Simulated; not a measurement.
I need a scan of ordered alloys across composition of TaN-HfN mixtures. Use the program through its Python package. Use (first run): PBE, PAW, cutoff 450 eV, 5×5×5 k-points, Fermi-Dirac smearing of 0.1 eV.

The script, `run_alloy.py`:
```python
'''Mixing of Ta and Hf on the rocksalt lattice, after relaxing cells and atoms.'''

from collections import Counter
import csv

import dft as az
import numpy as np


def rocksalt(a_site, b_site, a):
    return (
        az.Lattice.fcc(a)
        .space_group(225)
        .atom(a_site, [0, 0, 0])
        .atom(b_site, [0.5, 0.5, 0.5])
        .primitive()
    )

A_FIRST, A_LAST = 4.36, 4.51


def run_phase(name, crystal):
    calc = (
        crystal.calculation()
        .basis(450)
        .functional('pbe')
        .kpoints(spacing=0.33)
        .occupations('fermi_dirac', width=0.1)
        .band_table()
    )
    calc = calc.relax(force_tolerance=0.02, max_steps=40, cell=True)
    return calc.run(threads=1)


def volume_per_atom(outcome):
    return abs(np.linalg.det(outcome.lattice.cell_ang)) / len(outcome.lattice.sites)


def counts(outcome):
    return Counter(site.symbol for site in outcome.lattice.sites)

# swap the mixed sites of the conventional cell one by one
phases = {}
for k in range(4 + 1):
    a = A_FIRST + (A_LAST - A_FIRST) * k / 4
    cell = rocksalt('Ta', 'N', a).conventional().resolved()
    sites = [site.position for site in cell.sites if site.symbol == 'Ta']
    for position in sites[:k]:
        cell = cell.substitution('Hf', at=position, replaces='Ta')
    phases[f'Ta{4 - k}Hf{k}'] = cell.resolved()

done = {}
for name, crystal in phases.items():
    done[name] = run_phase(name, crystal)
    print(f'{name}: {done[name].report["energy_sigma0_ev"]:.4f} eV, {len(done[name].lattice.sites)} atoms')

# mixing quantities against the straight line between the end members, both on this lattice
x = {name: counts(o)['Hf'] / (counts(o)['Ta'] + counts(o)['Hf']) for name, o in done.items()}
first, last = min(x, key=x.get), max(x, key=x.get)
energy = {name: o.report['energy_sigma0_ev'] / len(o.lattice.sites) for name, o in done.items()}
volume = {name: volume_per_atom(o) for name, o in done.items()}
rows = []
for name in sorted(done, key=x.get):
    line = lambda table: (1 - x[name]) * table[first] + x[name] * table[last]
    rows.append((name, x[name], 1000 * (energy[name] - line(energy)), volume[name], 100 * (volume[name] / line(volume) - 1)))
with open('alloy.csv', 'w', newline='') as handle:
    writer = csv.writer(handle)
    writer.writerow(['cell', 'x(Hf)', 'E_mix (meV/atom)', 'V (A^3/atom)', 'excess V (%)'])
    writer.writerows([round(v, 4) if isinstance(v, float) else v for v in row] for row in rows)
print(open('alloy.csv').read())
```

```console
$ python run_alloy.py
Ta4Hf0: -41271.8203 eV, 8 atoms
Ta3Hf1: -47062.5282 eV, 8 atoms
Ta2Hf2: -52853.0858 eV, 8 atoms
Ta1Hf3: -58643.7415 eV, 8 atoms
Ta0Hf4: -64434.6594 eV, 8 atoms
cell,x(Hf),E_mix (meV/atom),V (A^3/atom),excess V (%)
Ta4Hf0,0.0,0.0,10.7597,0.0
Ta3Hf1,0.25,0.2406,10.9889,-0.2014
Ta2Hf2,0.5,19.2573,11.2483,-0.1258
Ta1Hf3,0.75,26.0209,11.5129,-0.0083
Ta0Hf4,1.0,0.0,11.7653,0.0
```

Total energies depend on the potentials; only differences at equal settings carry meaning. Spin is left out of this run. For the metals among these phases the mesh is modest: differences between phases can be off by up to 40 meV an atom. Spin-orbit coupling, which matters for elements this heavy, is left out. These are small ordered cells, with both end members on the same lattice, which need not be their own; they aren't random solutions. Differences under about 40 meV an atom lie within the error of mesh and functional. The cells are prototypes set up for this calculation and needn't exist. Timing: 2.2 min on 1 thread of Arm Neoverse V2, with other jobs on the host, peak memory 0.52 GiB.

(Lines on the test bed's own set-up are left out of the output.)
